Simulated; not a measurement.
# SrFeO3: further runs on a relaxed guess, part 2 of 4

The task, for SrFeO3: see whether it has a gap, which orbitals make up the states near it and how charge is shared, tighten the relaxation and compute its phonons.

DFT PBE, scalar-relativistic, plane waves, PAW. Earlier steps stand in the parts before.

## Step 5: Tight relaxation for the response runs, on the response runs' mesh and smearing

File input.yaml:

```yaml
crystal:
  lattice:
    - [3.8417743542, 0.0, 0.0]
    - [0.0, 3.8417743542, 0.0]
    - [0.0, 0.0, 3.8417743542]
  atoms:
    - { symbol: Sr, position: [0.0, 0.0, 0.0] }
    - { symbol: Fe, position: [0.5, 0.5, 0.5], spin: 2.95 }
    - { symbol: O, position: [0.5, 0.0, 0.5], spin: 0.17 }
    - { symbol: O, position: [0.5, 0.5, 0.0], spin: 0.17 }
    - { symbol: O, position: [0.0, 0.5, 0.5], spin: 0.17 }
basis:
  ecutwfc: 420
kpoints:
  mp_grid: { grid: [10, 10, 10] }
hamiltonian:
  xc: pbe
scf:
  occupations: { method: gaussian, width: 0.2 }
output:
  forces: true
  stress: true
  eigenvalues: true
  populations: true
magnetization:
  spin_polarized: true
relax:
  adjacent_minimum: "off"
  f_tol: 0.001
  max_steps: 60
  cell: { stress_tol: 0.01 }
```

Command:

```bash
$ dft run input.yaml --threads 1 --pin off --max-ram 2560MiB --backend cpu --events-out ev --progress --plain --runs-dir out
```

The program printed:

```text
Warning: RAYON_NUM_THREADS=1 ignored (pool sized by the plan → 1); use --threads N
Engine: dft, aarch64-unknown-linux-gnu
Pseudopotentials: kind: paw
Pseudopotential: Sr, paw, valence charge 10, recommended cutoff 420 eV (normal), Sr.paw
Pseudopotential: Fe, paw, valence charge 16, recommended cutoff 420 eV (normal), Fe.paw
Pseudopotential: O, paw, valence charge 6, recommended cutoff 420 eV (normal), O.paw
Functional definition: PBE
  parameter kappa = 0.804
  parameter beta = 0.06672455060314922
  exchange = pbe_x(kappa = kappa, mu = beta*pi^2/3)
  correlation = pbe_c(beta = beta)
Crystal: 5 atoms, lattice volume = 56.702 Å³
Basis set: ecut = 420 eV, 1141 PW (Γ), exchange–correlation on 54×54×54 points (8 copies of the dense FFT grid, shifted against one another)
Bands: 29, of which v1, the nominal top of the filled ones, is band 22 counted from 1 (21 counted from 0)
Symmetry: 48 space group operations
Space group: Pm-3m (ITA 221), of the structure as read, at distance tolerance 3.8e-5 Å
Magnetic group: BNS 221.92 (UNI 1594), of the structure as read, at distance tolerance 3.8e-5 Å
k-points: 56 of 1000
Non-local potential: Sr, projectors of the file, l = 0: 3, l = 1: 2, l = 2: 2
Non-local potential: Fe, projectors of the file, l = 0: 3, l = 1: 2, l = 2: 3, l = 3: 1
Non-local potential: O, projectors of the file, l = 0: 2, l = 1: 2, l = 2: 1
PAW form: soft (Blöchl's): semilocal exchange-correlation on the pseudo side does not see the compensation charge
PAW one-centre angular grid: Sr, 110 points (default); XC on 64 Gauss nodes
PAW one-centre angular grid: Fe, 590 points (default); XC on 64 Gauss nodes
PAW one-centre angular grid: O, 110 points (default); XC on 64 Gauss nodes
Initial density: superposition of atomic densities (chi_scale 0.1, normalization cell, long waves kept (reshape's long-wave potential 0.00 eV rms))
Starting moments: Σ|m| = 3.46 μB on 4 of 5 sites
Initial wavefunctions: pseudopotential atomic-orbital guess
Functional: x = pbe(κ = 0.804, μ = 0.2195149727645171), c = pbe(β = 0.06672455060314922)
SCF iter   1: F=—  HF=-9726.222846 eV  |F-HF|=—  |Δ(HF+E_count)|=         —  Δρ=5.62e-2 (↑5.62e-2 ↓4.04e-2)  dr2=3.95e0  dr2_m=2.61e-1  M=3.414 μB ∫|m|=3.456 μB  β_m=0.30  ethr=3.10e-3  ⟨swp⟩=6.6  Hψ=15628  notcnv=0
Mixer restart at iter 1: flushing history
preconditioner: auto → Kerker (q_TF=auto, 2.615 Å⁻¹)  [metal: Δε(μ)=0.038 eV  Ē_g=12.396 eV  σ=0.200 eV  W_gap=0.11  n_scr=18 (ndim 8)  ℏωp=28.8 eV  f_vac=0.000  D(μ)=1.33/eV (n_scr^D=6)]
spin=Collinear: Kerker preconditioning applied to the charge; magnetization (m = ρ↑ − ρ↓) channel mixes plain (no charge-response kernel on spin).
SCF iter   2: F=—  HF=-9726.634300 eV  |F-HF|=—  |Δ(HF+E_count)|=   4.11e-1  Δρ=3.06e-2 (↑3.06e-2 ↓2.48e-2)  dr2=1.32e0  dr2_m=1.35e-1  M=3.412 μB ∫|m|=3.458 μB  β_m=0.45  ethr=3.10e-3  ⟨swp⟩=2.8  Hψ=6284  notcnv=0  defer=122
SCF iter   3: F=—  HF=-9728.637419 eV  |F-HF|=—  |Δ(HF+E_count)|=    2.00e0  Δρ=1.43e-2 (↑1.43e-2 ↓1.41e-2)  dr2=3.51e-1  dr2_m=3.62e-2  M=3.434 μB ∫|m|=3.492 μB  β_m=0.72  ethr=2.99e-3  ⟨swp⟩=3.2  Hψ=5465  notcnv=0  defer=126
SCF iter   4: F=—  HF=-9729.609818 eV  |F-HF|=—  |Δ(HF+E_count)|=   9.72e-1  Δρ=1.02e-2 (↑6.77e-3 ↓1.02e-2)  dr2=1.61e-1  dr2_m=2.23e-3  M=3.456 μB ∫|m|=3.529 μB  β_m=0.68  ethr=7.98e-4  ⟨swp⟩=2.1  Hψ=6081  notcnv=0  defer=133
SCF iter   5: F=—  HF=-9729.570562 eV  |F-HF|=—  |Δ(HF+E_count)|=         —  Δρ=3.65e-3 (↑3.65e-3 ↓2.58e-3)  dr2=9.87e-3  dr2_m=1.92e-3  M=3.478 μB ∫|m|=3.559 μB  β_m=0.68  ethr=3.67e-4  ⟨swp⟩=2.3  Hψ=6090  notcnv=0  defer=131
Mixer restart at iter 5: flushing history
SCF iter   6: F=—  HF=-9729.582187 eV  |F-HF|=—  |Δ(HF+E_count)|=   1.16e-2  Δρ=1.45e-3 (↑1.45e-3 ↓1.32e-3)  dr2=3.11e-3  dr2_m=1.98e-5  M=3.476 μB ∫|m|=3.556 μB  β_m=0.84  ethr=2.24e-5  ⟨swp⟩=2.0  Hψ=4914  notcnv=0  defer=130
SCF iter   7: F=—  HF=-9729.585503 eV  |F-HF|=—  |Δ(HF+E_count)|=   3.32e-3  Δρ=9.68e-4 (↑5.50e-4 ↓9.68e-4)  dr2=5.57e-4  dr2_m=2.15e-4  M=3.472 μB ∫|m|=3.550 μB  β_m=0.92  ethr=7.06e-6  ⟨swp⟩=2.0  Hψ=5749  notcnv=0  defer=130
SCF iter   8: F=—  HF=-9729.585559 eV  |F-HF|=—  |Δ(HF+E_count)|=   5.59e-5  Δρ=5.92e-4 (↑4.41e-4 ↓5.92e-4)  dr2=3.96e-4  dr2_m=1.02e-5  M=3.471 μB ∫|m|=3.550 μB  β_m=0.77  ethr=1.27e-6  ⟨swp⟩=2.1  Hψ=5106  notcnv=0  defer=131
SCF iter   9: F=—  HF=-9729.585498 eV  |F-HF|=—  |Δ(HF+E_count)|=   6.08e-5  Δρ=2.55e-4 (↑1.77e-4 ↓2.55e-4)  dr2=8.10e-5  dr2_m=1.31e-6  M=3.471 μB ∫|m|=3.549 μB  β_m=0.80  ethr=8.99e-7  ⟨swp⟩=2.0  Hψ=5640  notcnv=0  defer=131
SCF iter  10: F=—  HF=-9729.585946 eV  |F-HF|=—  |Δ(HF+E_count)|=   4.48e-4  Δρ=1.07e-4 (↑8.83e-5 ↓1.07e-4)  dr2=1.91e-5  dr2_m=1.31e-7  M=3.471 μB ∫|m|=3.549 μB  β_m=0.90  ethr=1.84e-7  ⟨swp⟩=2.1  Hψ=4884  notcnv=0  defer=131
SCF iter  11: F=—  HF=-9729.585943 eV  |F-HF|=—  |Δ(HF+E_count)|=   2.43e-6  Δρ=1.08e-5 (↑1.08e-5 ↓8.14e-6)  dr2=2.77e-7  dr2_m=3.70e-9  M=3.471 μB ∫|m|=3.549 μB  β_m=0.89  ethr=4.35e-8  ⟨swp⟩=2.5  Hψ=4966  notcnv=0  defer=131
SCF iter  12: F=—  HF=-9729.585943 eV  |F-HF|=—  |Δ(HF+E_count)|=   1.05e-8  Δρ=3.31e-6 (↑1.72e-6 ↓3.31e-6)  dr2=1.24e-8  dr2_m=9.59e-10  M=3.471 μB ∫|m|=3.549 μB  β_m=0.95  ethr=6.29e-10  ⟨swp⟩=2.1  Hψ=5124  notcnv=0  defer=131
SCF iter  13: F=-9729.585943 eV  HF=-9729.585943 eV  |F-HF|=2.00e-8  |Δ(HF+E_count)|=   8.35e-9  Δρ=4.98e-6 (↑1.45e-6 ↓4.98e-6)  dr2=2.20e-8  dr2_m=1.80e-9  M=3.471 μB ∫|m|=3.549 μB  ethr=2.83e-11  ⟨swp⟩=7.7  Hψ=13407  notcnv=0
the search or the solves at the SCF's close seem to have found levels that the self-consistency loop had missed (the run counts 2). By its estimate they hold under 1e-12 electrons; where the run keeps them, the occupations were computed again with them
SCF 1 converged in 13 iterations: F = -9729.585943 eV  dr2 = 2.20e-8
relax step   1: F+E_penalty+E_count = -9729.58594325 eV  Δ(F+E_penalty+E_count) = +0.000e0 eV  max|allowed force component| = 1.801e-29 eV/Å  Δτ_max = 0.0000 Å  P = +0.082 GPa  Ω = 56.702 Å³  (13 SCF iters, dr2 threshold 1.00e-7 eV, accepted)
Crystal: 5 atoms, lattice volume = 56.721 Å³
Initial density: handed on by an earlier stage of this run
Starting moments: Σ|m| = 3.46 μB on 4 of 5 sites; this step starts from the density that it was given
Initial wavefunctions: those handed on with the density
iter 1 solved again at ethr=3.91e-9 eV; its pass at ethr=3.10e-3 eV (dr2=1.72e-6 eV) is discarded
SCF iter   1: F=—  HF=-9729.585866 eV  |F-HF|=—  |Δ(HF+E_count)|=         —  Δρ=3.61e-5 (↑3.61e-5 ↓2.82e-5)  dr2=1.87e-6  dr2_m=3.89e-8  M=3.471 μB ∫|m|=3.549 μB  β_m=0.65  ethr=3.91e-9  ⟨swp⟩=2.0  Hψ=15224  notcnv=0
preconditioner: auto → none  [metal: Δε(μ)=0.143 eV  Ē_g=12.948 eV  σ=0.200 eV  W_gap=0.38  n_scr=6 (ndim 8)  ℏωp=28.7 eV  f_vac=0.001  D(μ)=0.72/eV (n_scr^D=0)]
SCF iter   2: F=—  HF=-9729.585867 eV  |F-HF|=—  |Δ(HF+E_count)|=   5.74e-7  Δρ=3.75e-5 (↑3.75e-5 ↓2.81e-5)  dr2=1.75e-6  dr2_m=1.78e-8  M=3.471 μB ∫|m|=3.549 μB  β_m=0.32  ethr=3.91e-9  ⟨swp⟩=2.0  Hψ=5769  notcnv=0
SCF iter   3: F=—  HF=-9729.585867 eV  |F-HF|=—  |Δ(HF+E_count)|=   2.08e-7  Δρ=5.89e-6 (↑5.54e-6 ↓5.89e-6)  dr2=1.85e-8  dr2_m=6.82e-9  M=3.471 μB ∫|m|=3.549 μB  β_m=0.54  ethr=3.91e-9  ⟨swp⟩=2.0  Hψ=5452  notcnv=0
SCF iter   4: F=—  HF=-9729.585867 eV  |F-HF|=—  |Δ(HF+E_count)|=   4.52e-7  Δρ=7.76e-6 (↑3.47e-6 ↓7.76e-6)  dr2=2.07e-8  dr2_m=1.49e-8  M=3.471 μB ∫|m|=3.549 μB  β_m=0.54  ethr=4.21e-11  ⟨swp⟩=2.0  Hψ=5743  notcnv=0
SCF iter   5: F=—  HF=-9729.585867 eV  |F-HF|=—  |Δ(HF+E_count)|=   1.99e-7  Δρ=2.98e-6 (↑2.98e-6 ↓2.96e-6)  dr2=1.63e-9  dr2_m=3.72e-9  M=3.471 μB ∫|m|=3.549 μB  β_m=0.66  ethr=4.21e-11  ⟨swp⟩=3.1  Hψ=6555  notcnv=0
SCF iter   6: F=—  HF=-9729.585867 eV  |F-HF|=—  |Δ(HF+E_count)|=   4.67e-9  Δρ=1.75e-6 (↑1.38e-6 ↓1.75e-6)  dr2=5.39e-9  dr2_m=7.12e-11  M=3.471 μB ∫|m|=3.549 μB  β_m=0.71  ethr=3.70e-12  ⟨swp⟩=2.1  Hψ=5745  notcnv=0
SCF iter   7: F=-9729.585867 eV  HF=-9729.585867 eV  |F-HF|=1.68e-9  |Δ(HF+E_count)|=   1.39e-8  Δρ=1.32e-6 (↑6.11e-7 ↓1.32e-6)  dr2=1.87e-9  dr2_m=1.03e-10  M=3.471 μB ∫|m|=3.549 μB  ethr=3.70e-12  ⟨swp⟩=2.1  Hψ=10639  notcnv=0
SCF 2 converged in 7 iterations: F = -9729.585867 eV  dr2 = 1.87e-9
relax step   2: F+E_penalty+E_count = -9729.58586746 eV  Δ(F+E_penalty+E_count) = +7.579e-5 eV  max|allowed force component| = 2.498e-30 eV/Å  Δτ_max = 0.0000 Å  P = +0.025 GPa  Ω = 56.721 Å³  energy of the carried Pulay correction = -8.244e-5 eV  (7 SCF iters, dr2 threshold 1.67e-8 eV, accepted)
Crystal: 5 atoms, lattice volume = 56.730 Å³
iter 1 solved again at ethr=8.36e-10 eV; its pass at ethr=3.10e-3 eV (dr2=3.68e-7 eV) is discarded
SCF iter   1: F=—  HF=-9729.585831 eV  |F-HF|=—  |Δ(HF+E_count)|=         —  Δρ=1.63e-5 (↑1.63e-5 ↓1.33e-5)  dr2=3.98e-7  dr2_m=7.29e-9  M=3.471 μB ∫|m|=3.549 μB  β_m=0.65  ethr=8.36e-10  ⟨swp⟩=2.0  Hψ=15224  notcnv=0
preconditioner: auto → none  [metal: Δε(μ)=0.143 eV  Ē_g=12.947 eV  σ=0.200 eV  W_gap=0.38  n_scr=6 (ndim 8)  ℏωp=28.7 eV  f_vac=0.001  D(μ)=0.72/eV (n_scr^D=0)]
SCF iter   2: F=—  HF=-9729.585831 eV  |F-HF|=—  |Δ(HF+E_count)|=   1.22e-7  Δρ=1.74e-5 (↑1.74e-5 ↓1.33e-5)  dr2=3.85e-7  dr2_m=3.58e-9  M=3.471 μB ∫|m|=3.549 μB  β_m=0.32  ethr=8.36e-10  ⟨swp⟩=2.0  Hψ=5767  notcnv=0
SCF iter   3: F=—  HF=-9729.585831 eV  |F-HF|=—  |Δ(HF+E_count)|=   4.83e-8  Δρ=2.50e-6 (↑2.50e-6 ↓2.30e-6)  dr2=3.10e-9  dr2_m=1.15e-9  M=3.471 μB ∫|m|=3.549 μB  β_m=0.52  ethr=8.36e-10  ⟨swp⟩=2.0  Hψ=5434  notcnv=0
SCF iter   4: F=—  HF=-9729.585831 eV  |F-HF|=—  |Δ(HF+E_count)|=   8.52e-8  Δρ=3.39e-6 (↑1.31e-6 ↓3.39e-6)  dr2=4.53e-9  dr2_m=2.57e-9  M=3.471 μB ∫|m|=3.549 μB  β_m=0.52  ethr=7.04e-12  ⟨swp⟩=2.0  Hψ=5764  notcnv=0
SCF iter   5: F=—  HF=-9729.585831 eV  |F-HF|=—  |Δ(HF+E_count)|=   3.91e-8  Δρ=1.83e-6 (↑1.83e-6 ↓1.32e-6)  dr2=2.62e-10  dr2_m=1.21e-9  M=3.471 μB ∫|m|=3.550 μB  β_m=0.71  ethr=7.04e-12  ⟨swp⟩=3.1  Hψ=6385  notcnv=0
SCF iter   6: F=—  HF=-9729.585831 eV  |F-HF|=—  |Δ(HF+E_count)|=  1.86e-10  Δρ=5.53e-7 (↑5.53e-7 ↓3.31e-7)  dr2=3.53e-10  dr2_m=9.57e-12  M=3.471 μB ∫|m|=3.550 μB  β_m=0.78  ethr=1.00e-12  ⟨swp⟩=2.3  Hψ=5841  notcnv=0
SCF iter   7: F=-9729.585831 eV  HF=-9729.585831 eV  |F-HF|=4.26e-10  |Δ(HF+E_count)|=  5.06e-10  Δρ=6.82e-7 (↑2.29e-7 ↓6.82e-7)  dr2=4.60e-10  dr2_m=3.02e-11  M=3.471 μB ∫|m|=3.550 μB  ethr=1.00e-12  ⟨swp⟩=2.0  Hψ=11011  notcnv=0
SCF 3 converged in 7 iterations: F = -9729.585831 eV  dr2 = 4.60e-10
relax step   3: F+E_penalty+E_count = -9729.58583129 eV  Δ(F+E_penalty+E_count) = +3.617e-5 eV  max|allowed force component| = 1.257e-29 eV/Å  Δτ_max = 0.0000 Å  P = -0.000 GPa  Ω = 56.730 Å³  energy of the carried Pulay correction = -1.193e-4 eV  (7 SCF iters, dr2 threshold 1.59e-9 eV, accepted)
Initial wavefunctions: pseudopotential atomic-orbital guess (no wavefunctions were taken with the density)
iter 1 solved again at ethr=3.85e-6 eV; its pass at ethr=3.10e-3 eV (dr2=1.69e-3 eV) is discarded
SCF iter   1: F=—  HF=-9729.586037 eV  |F-HF|=—  |Δ(HF+E_count)|=         —  Δρ=5.21e-6 (↑5.21e-6 ↓4.48e-6)  dr2=1.84e-8  dr2_m=2.16e-10  M=3.471 μB ∫|m|=3.550 μB  β_m=0.65  ethr=3.85e-6  ⟨swp⟩=3.3  Hψ=22719  notcnv=0
eigensolver tolerance schedule: the retry pair's looser diagonalisation over-reported the residual by 91878.17 of it (diagonalisation noise at an unbounded share of the residual, at the tolerance the schedule requests for it); recorded, not acted on — ethr = c·dr2/N_el stays at c = 1.0e-1
SCF iter   2: F=—  HF=-9729.586042 eV  |F-HF|=—  |Δ(HF+E_count)|=   5.13e-6  Δρ=5.30e-6 (↑5.30e-6 ↓3.21e-6)  dr2=2.93e-8  dr2_m=1.13e-9  M=3.471 μB ∫|m|=3.550 μB  β_m=0.30  ethr=4.19e-11  ⟨swp⟩=4.1  Hψ=9880  notcnv=0
SCF iter   3: F=—  HF=-9729.586042 eV  |F-HF|=—  |Δ(HF+E_count)|=   4.59e-9  Δρ=2.09e-6 (↑2.09e-6 ↓1.63e-6)  dr2=2.08e-9  dr2_m=2.43e-10  M=3.471 μB ∫|m|=3.550 μB  β_m=0.65  ethr=4.19e-11  ⟨swp⟩=2.0  Hψ=5107  notcnv=0
SCF iter   4: F=—  HF=-9729.586042 eV  |F-HF|=—  |Δ(HF+E_count)|=   1.58e-8  Δρ=8.60e-7 (↑8.60e-7 ↓6.69e-7)  dr2=4.45e-10  dr2_m=9.13e-11  M=3.471 μB ∫|m|=3.550 μB  β_m=0.58  ethr=4.73e-12  ⟨swp⟩=2.0  Hψ=5655  notcnv=0
SCF iter   5: F=—  HF=-9729.586042 eV  |F-HF|=—  |Δ(HF+E_count)|=  1.64e-11  Δρ=5.56e-7 (↑5.56e-7 ↓4.65e-7)  dr2=1.01e-10  dr2_m=8.31e-11  M=3.471 μB ∫|m|=3.550 μB  β_m=0.79  ethr=1.01e-12  ⟨swp⟩=2.0  Hψ=5241  notcnv=0
SCF iter   6: F=—  HF=-9729.586042 eV  |F-HF|=—  |Δ(HF+E_count)|=  1.13e-10  Δρ=2.86e-7 (↑1.44e-7 ↓2.86e-7)  dr2=3.22e-11  dr2_m=1.75e-11  M=3.471 μB ∫|m|=3.550 μB  β_m=0.89  ethr=1.00e-12  ⟨swp⟩=1.0  Hψ=3248  notcnv=0
SCF iter   7: F=—  HF=-9729.586042 eV  |F-HF|=—  |Δ(HF+E_count)|=  8.00e-11  Δρ=2.36e-7 (↑2.36e-7 ↓1.72e-7)  dr2=5.30e-11  dr2_m=1.43e-12  M=3.471 μB ∫|m|=3.550 μB  β_m=0.72  ethr=1.00e-12  ⟨swp⟩=2.4  Hψ=5163  notcnv=0
SCF iter   8: F=—  HF=-9729.586042 eV  |F-HF|=—  |Δ(HF+E_count)|=  1.82e-11  Δρ=1.68e-7 (↑1.68e-7 ↓1.44e-7)  dr2=1.59e-11  dr2_m=5.00e-12  M=3.471 μB ∫|m|=3.550 μB  β_m=0.79  ethr=1.00e-12  ⟨swp⟩=1.0  Hψ=3251  notcnv=0
SCF iter   9: F=—  HF=-9729.586042 eV  |F-HF|=—  |Δ(HF+E_count)|=  3.64e-12  Δρ=5.17e-8 (↑5.17e-8 ↓3.50e-8)  dr2=1.73e-12  dr2_m=2.68e-13  M=3.471 μB ∫|m|=3.550 μB  β_m=0.90  ethr=1.00e-12  ⟨swp⟩=1.0  Hψ=3248  notcnv=0
SCF iter  10: F=-9729.586042 eV  HF=-9729.586042 eV  |F-HF|=1.82e-12  |Δ(HF+E_count)|=  1.82e-12  Δρ=3.88e-9 (↑3.88e-9 ↓2.39e-9)  dr2=4.75e-15  dr2_m=2.33e-15  M=3.471 μB ∫|m|=3.550 μB  ethr=1.00e-12  ⟨swp⟩=4.0  Hψ=12634  notcnv=0
SCF 4 converged in 10 iterations: F = -9729.586042 eV  dr2 = 4.75e-15
relax step   4: F+E_penalty+E_count = -9729.58604198 eV  Δ(F+E_penalty+E_count) = -2.107e-4 eV  max|allowed force component| = 1.983e-29 eV/Å  Δτ_max = 0.0000 Å  P = +0.003 GPa  Ω = 56.730 Å³  stress off target by 3.18e-3 GPa  SCF on the basis re-selected at this cell (its energy is not comparable with the rows above)  (10 SCF iters)
basis re-selected at this cell: Δ(F+E_penalty+E_count) = -2.107e-4 eV, ΔP = +0.004 GPa vs the last step (what re-selecting the basis moved, of the pressure what is left beyond the Pulay correction that the steps carried, after the strain that the cell walked since its last selection, with what the two solves' SCF thresholds leave and, on support functions, any second-order correction that the steps lacked; it is no measure of the basis error at this ecutwfc). This SCF's stress stands 3.18e-3 GPa from its target on what of the cell is left free (relax.cell.stress_tol is 1.00e-2 GPa) and its largest allowed force component is 1.98e-29 eV/Å (relax.f_tol is 1.00e-3 eV/Å): within both
SCF converged after 10 iterations
Magnetization: 3.4713 μB (23.7356 up, 20.2644 down)
Absolute magnetization: 3.5550 μB (∫|ρ↑−ρ↓|, with the PAW one-centre terms)
Spin contamination: 0.0530 ħ² per cell (⟨S²⟩ above its minimum at these occupations)
Per-site moments (μB) at R_I (Å): [(0.009214327362501754, 1.1207633243947737), (2.6866966204373175, 0.7924993467847228), (0.15262282128112425, 0.7924993467847228), (0.15262282128112462, 0.7924993467847228), (0.15262282128112512, 0.7924993467847228)]
Free energy (F): -9729.586042 eV
Harris-Foulkes:  -9729.586042 eV  (|F-HF|=1.82e-12)
Internal energy: -9729.571588 eV  (E = F + TS)
E sigma→0 (E₀):  -9729.578815 eV
Entropy (-TS):   -0.014454 eV (-2.891 meV/atom)
Fermi energy:    10.898353 eV
--- Per-component energies (eV) ---
  E_band       = -358.107370
  E_kinetic    = 1113.897382
  E_local      = -4366.173679  (includes V_loc(G=0)·N_el)
  E_nonlocal   = 563.108828
  E_hartree    = 1682.534728
  E_xc         = -512.923967
  E_vxc        = -596.861615  (∫ρ·V_xc dr)
  E_paw        = -4530.093920  (= ΣΔE_a)
  E_vpaw       = -437.156507  (= ΣTr[D̂ρ^β])
  E_aug_tail   = 0.008762  (compensation charges beyond the density's cutoff)
  E_ewald      = -3679.929722
  E_smearing   = -0.014454  (= −TS)
  E_closure    = -0.000000  (closes the sum)
  Σ components = -9729.586042   (vs F -9729.586042, Δ=0.00e0)
--- Forces (eV/Å), atoms counted from 1 ---
  atom   1  Sr     0.00000000     0.00000000     0.00000000
  atom   2  Fe    -0.00000000    -0.00000000    -0.00000000
  atom   3  O     -0.00000000    -0.00000000     0.00000000
  atom   4  O      0.00000000     0.00000000     0.00000000
  atom   5  O     -0.00000000    -0.00000000     0.00000000
  max |Σ_I F_I| component: 2.71e-29 eV/Å
--- Stress (GPa, compression-positive) ---
        0.003176       0.000000       0.000000
        0.000000       0.003176       0.000000
        0.000000       0.000000       0.003176
  P = ⅓ Tr σ = 0.0032 GPa (0.032 kbar)
--- Band table (eV; the first three rows and the last of 112) ---
  k-point 0 ↑: bands = ["-79.3001", "-45.2812", "-45.2812", "-45.2812", "-22.1103", "-7.9062", "-6.4228", "-6.4228", "-4.1226", "-4.1226", "-4.1226", "6.3014", "6.3014", "6.3014", "7.2310", "7.2310", "7.2310", "8.7121", "8.7121", "8.8729", "8.8729", "8.8729", "9.6292", "9.6292", "9.6292", "15.9570", "15.9570", "16.9050", "18.6259"]
  k-point 1 ↑: bands = ["-79.3001", "-45.2813", "-45.2812", "-45.2812", "-22.1074", "-7.9000", "-6.4626", "-6.4187", "-4.1159", "-4.1159", "-4.0587", "6.0351", "6.2869", "6.2869", "7.1401", "7.1401", "7.2334", "8.5588", "8.7077", "8.7907", "8.9373", "8.9373", "9.6341", "9.6341", "9.9075", "16.1286", "16.1370", "17.1440", "18.6407"]
  k-point 2 ↑: bands = ["-79.3001", "-45.2818", "-45.2811", "-45.2811", "-22.0998", "-7.8921", "-6.5429", "-6.4081", "-4.0984", "-4.0984", "-3.9064", "5.4589", "6.2531", "6.2531", "6.9257", "6.9257", "7.2396", "8.2367", "8.5631", "8.7210", "9.0528", "9.0528", "9.6745", "9.6745", "10.4487", "16.6056", "16.6061", "17.8055", "18.6804"]
  k-point 55 ↓: bands = ["-75.8524", "-41.9261", "-41.9261", "-41.9261", "-22.0226", "-6.2951", "-6.2951", "-6.2951", "-4.4100", "-4.4100", "-4.4100", "4.0494", "5.6448", "5.6448", "6.5718", "6.5718", "6.5718", "10.4553", "10.4553", "10.4553", "12.2632", "12.2632", "12.2632", "15.2679", "15.2679", "17.6143", "17.6143", "17.6143", "20.5077"]
--- Relaxed structure (3 steps of the walk, 3 accepted, 1 SCFs on fresh bases) ---
  F+E_penalty+E_count = -9729.58604198 eV   max|allowed force component| = 1.983e-29 eV/Å   (the final SCF, on the basis selected at the relaxed cell)
  cell:  # Å, volume = 56.7303 Å³
    - [3.842421075319868, 5.456801509097168e-34, 0.0]
    - [7.864213939581212e-34, 3.842421075319868, 0.0]
    - [-1.6049416203226965e-35, 0.0, 3.842421075319868]
  atoms:
    - { symbol: Sr, position: [1.387095449389344e-37, -1.0280825093337814e-37, 1.223907749977612e-38] }
    - { symbol: Fe, position: [0.5, 0.5, 0.5] }
    - { symbol: O, position: [0.5, 3.263753994450291e-39, 0.5] }
    - { symbol: O, position: [0.5, 0.5, -1.223907749635656e-38] }
    - { symbol: O, position: [8.159385004529717e-39, 0.5, 0.5] }
--- Löwdin populations: 5 sites ---
  site symbol       q [e]    m [muB]
     0     Sr      8.2884     0.0124
     1     Fe     14.7248     2.7467
     2      O      6.8796     0.2299
     3      O      6.8796     0.2299
     4      O      6.8796     0.2299
  spilling = 0.007908 (of n_electrons = 44.000000)
```

Run time: 63 s. Hardware: 1 thread of Arm Neoverse V1, shared host; peak memory 0.44 GiB.

Step by step:

```
step  E - E(step 1) (eV/cell)  largest force component (eV/Å)  pressure (GPa)  volume (Å³)
   1                   0.0000                          0.0000            0.08        56.70
   2                   0.0001                          0.0000            0.03        56.72
   3                   0.0001                          0.0000            0.00        56.73
   4                  -0.0001                          0.0000            0.00        56.73
```

Step 1 is the start. Step 4 repeats the geometry before it on a plane-wave basis chosen anew for that cell, so its energy need not be comparable with the rows above.

|  | before | after | change |
| --- | --- | --- | --- |
| a (Å) | 3.842 | 3.842 | 0.0 % |
| b (Å) | 3.842 | 3.842 | 0.0 % |
| c (Å) | 3.842 | 3.842 | 0.0 % |
| volume (Å³/atom) | 11.34 | 11.35 | +0.1 % |
| shortest distance (Å) | 1.921 | 1.921 | 0.0 % |
| space group (0.01 Å) | Pm-3m | Pm-3m | same |

The run keeps the 48 symmetry operations of the start, so it could not have lowered the symmetry.

Per atom:

```
atom  moment in the atom's sphere (μB)  Löwdin electrons
 Sr1                              0.01              8.29
 Fe2                              2.69             14.72
  O3                              0.15              6.88
  O4                              0.15              6.88
  O5                              0.15              6.88
```

The Löwdin counts miss 0.35 of the 44 electrons, which the atomic orbitals do not span, so they are no charges.

(Continued in part 3 of 4.)
